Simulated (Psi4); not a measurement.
# HF/def2-SVP (sweep point 1) run of CH4BFO2 (SMILES COB(O)F)

Aim: the vertical ionisation energy of CH4BFO2 at HF/def2-SVP (sweep point 1), from 2 runs. 

The calculation is run with Psi4 1.11.

## Step 1: The molecule

CH4BFO2 has 9 atoms, charge 0, and is taken as a singlet. As SMILES, `COB(O)F`. Geometry: relaxed at PBE0-D4/def2-TZVP. This is one conformer, not always the lowest.

Bond lengths: C1–O2 1.414 Å, O2–B3 1.344 Å, B3–O4 1.361 Å, B3–F5 1.336 Å, C1–H6 1.092 Å, C1–H7 1.091 Å, C1–H8 1.092 Å, O4–H9 0.959 Å. Some angles: C1–O2–B3 122.2°, O2–B3–O4 122.7°, O2–B3–F5 117.4°, O4–B3–F5 119.9°, O2–C1–H6 108.8°, O2–C1–H7 111.8°, O2–C1–H8 108.7°, B3–O4–H9 112.6°, H6–C1–H7 109.3°, H6–C1–H8 108.7°.

## Step 2: The energy at HF/def2-SVP (sweep point 1)

Contents of input.in:

```
memory 1600 MB

molecule system {
  0 1
  C     -1.22699917     0.92842245    -2.05205360
  O     -0.92029662     1.30315514     0.57561058
  B      0.60546825    -0.16081569     1.98326757
  O      1.96607106    -2.10572182     0.99153930
  F      0.75872504     0.35470159     4.45087194
  H     -3.21536900     0.53894989    -2.44039232
  H     -0.07691185    -0.63816051    -2.74237055
  H     -0.68615956     2.65884466    -3.03603399
  H      2.96252365    -2.96705899     2.23743573
  units au
  symmetry c1
}

set puream true
set scf_type pk

E, wfn = energy('hf/def2-SVP', return_wfn=True)
print_variables()
```

On the command line:

```console
$ psi4 input.in input.out -n 1
```

input.out, cut to the lines that bear on the results:

```text
[...]
  Running in c1 symmetry.
[...]
  Nuclear repulsion =  174.221103798893495
[...]
  Multiplicity = 1
[...]
  Nalpha       = 20
  Nbeta        = 20
[...]
    Number of basis functions: 90
[...]
   @RHF iter   1:  -313.84840829272048   -1.01766e+00   6.06832e-03 ADIIS/DIIS
[...]
   @RHF iter   8:  -313.97373037712299   -2.88538e-08   6.27934e-07 DIIS
[...]
    Orbital Energies [Eh]
    ---------------------
    Doubly Occupied:
       1A    -26.279707     2A    -20.576831     3A    -20.560955
       4A    -11.288731     5A     -7.703236     6A     -1.578362
       7A     -1.379937     8A     -1.348842     9A     -0.941080
      10A     -0.782797    11A     -0.757432    12A     -0.716540
      13A     -0.683289    14A     -0.644448    15A     -0.633124
      16A     -0.612197    17A     -0.574679    18A     -0.549650
      19A     -0.502107    20A     -0.470583
[...]
  @RHF Final Energy:  -313.97373037712299
   => Energetics <=
    Nuclear Repulsion Energy =            174.2211037988934947
    One-Electron Energy =                -779.2205557309736150
    Two-Electron Energy =                 291.0257215549571015
    Total Energy =                       -313.9737303771229904
[...]
 Multipole Moments:
 ------------------------------------------------------------------------------------
     Multipole            Electronic (a.u.)      Nuclear  (a.u.)        Total (a.u.)
 ------------------------------------------------------------------------------------
 L = 1.  Multiply by 2.5417464519 to convert [e a0] to [Debye]
 Dipole X            :          1.7629345           -1.4642665            0.2986680
 Dipole Y            :         -0.1809734           -0.3362175           -0.5171909
 Dipole Z            :          6.9231922           -7.4593349           -0.5361428
 Magnitude           :                                                    0.8025822
[...]
```

Wall time 4.2 s (1 thread of Intel Xeon Platinum 8259CL at 2.50GHz (Skylake/Cascade Lake), shared host); peak memory 0.31 GiB.

## Step 3: The doublet cation at the same level

Contents of job.in:

```
memory 1600 MB

molecule geom {
  1 2
  C     -1.22699917     0.92842245    -2.05205360
  O     -0.92029662     1.30315514     0.57561058
  B      0.60546825    -0.16081569     1.98326757
  O      1.96607106    -2.10572182     0.99153930
  F      0.75872504     0.35470159     4.45087194
  H     -3.21536900     0.53894989    -2.44039232
  H     -0.07691185    -0.63816051    -2.74237055
  H     -0.68615956     2.65884466    -3.03603399
  H      2.96252365    -2.96705899     2.23743573
  units au
  symmetry c1
}

set globals {
  reference uhf
  puream    true
  scf_type  pk
  maxiter   100
}

energy("scf/def2-SVP")
print_variables()
```

On the command line:

```console
$ psi4 -i job.in -o job.out -n 1
```

job.out, cut to the lines that bear on the results:

```text
[...]
  Running in c1 symmetry.
[...]
  Nuclear repulsion =  174.221103798893495
[...]
  Multiplicity = 2
[...]
  Nalpha       = 20
  Nbeta        = 19
[...]
    Number of basis functions: 90
[...]
   @UHF iter   1:  -313.42267443436151   -5.91923e-01   5.71060e-03 DIIS/ADIIS
[...]
   @UHF iter  12:  -313.58378048882622   -7.34385e-08   8.43159e-07 DIIS
[...]
   @S^2 Observed:                7.621596365E-01
[...]
    Orbital Energies [Eh]
    ---------------------
    Alpha Occupied:
       1A    -26.508793     2A    -21.021773     3A    -20.813384
       4A    -11.558827     5A     -7.987356     6A     -1.828174
       7A     -1.792588     8A     -1.592953     9A     -1.268465
      10A     -1.089708    11A     -1.087926    12A     -1.021236
      13A     -0.979857    14A     -0.940526    15A     -0.889783
      16A     -0.885492    17A     -0.825602    18A     -0.821942
      19A     -0.792951    20A     -0.774374
    Alpha Virtual:
      21A     -0.037048    22A     -0.028734    23A      0.007983
      24A      0.031491    25A      0.051297    26A      0.075549
[...]
  @UHF Final Energy:  -313.58378048882622
   => Energetics <=
    Nuclear Repulsion Energy =            174.2211037988934947
    One-Electron Energy =                -768.0265501505559769
    Two-Electron Energy =                 280.2216658628362325
    Total Energy =                       -313.5837804888262212
  UHF NO Occupations:
  HONO-2 :   18  A 1.9982638
  HONO-1 :   19  A 1.9972041
[...]
 Multipole Moments:
 ------------------------------------------------------------------------------------
     Multipole            Electronic (a.u.)      Nuclear  (a.u.)        Total (a.u.)
 ------------------------------------------------------------------------------------
 L = 1.  Multiply by 2.5417464519 to convert [e a0] to [Debye]
 Dipole X            :          0.9242378           -1.4642665           -0.5400286
 Dipole Y            :          0.4929751           -0.3362175            0.1567576
 Dipole Z            :          5.7019735           -7.4593349           -1.7573614
 Magnitude           :                                                    1.8451349
[...]
```

Wall time 6 s (1 thread of Intel Xeon Platinum 8259CL at 2.50GHz (Skylake/Cascade Lake), shared host); peak memory 0.31 GiB.

## Step 4: What came out

At HF/def2-SVP (sweep point 1):

```
                                          quantity          value
                     singlet CH4BFO2: total energy  -313.97373 Eh
                    singlet CH4BFO2: dipole moment         2.04 D
                      singlet CH4BFO2: HOMO energy      -12.81 eV
                      singlet CH4BFO2: LUMO energy        4.68 eV
                    singlet CH4BFO2: HOMO–LUMO gap       17.49 eV
                      doublet cation: total energy  -313.58378 Eh
doublet cation: HOMO energy (highest over α and β)      -20.46 eV
 doublet cation: LUMO energy (lowest over α and β)       -8.45 eV
                              doublet cation: ⟨S²⟩          0.762
vertical ionisation energy (to the doublet cation)      10.611 eV
```

What this shows: Removing an electron at fixed nuclei costs 10.61 eV (1024 kJ/mol). −ε(HOMO) before ionisation, 12.81 eV, is 2.19 eV above this ionisation energy.
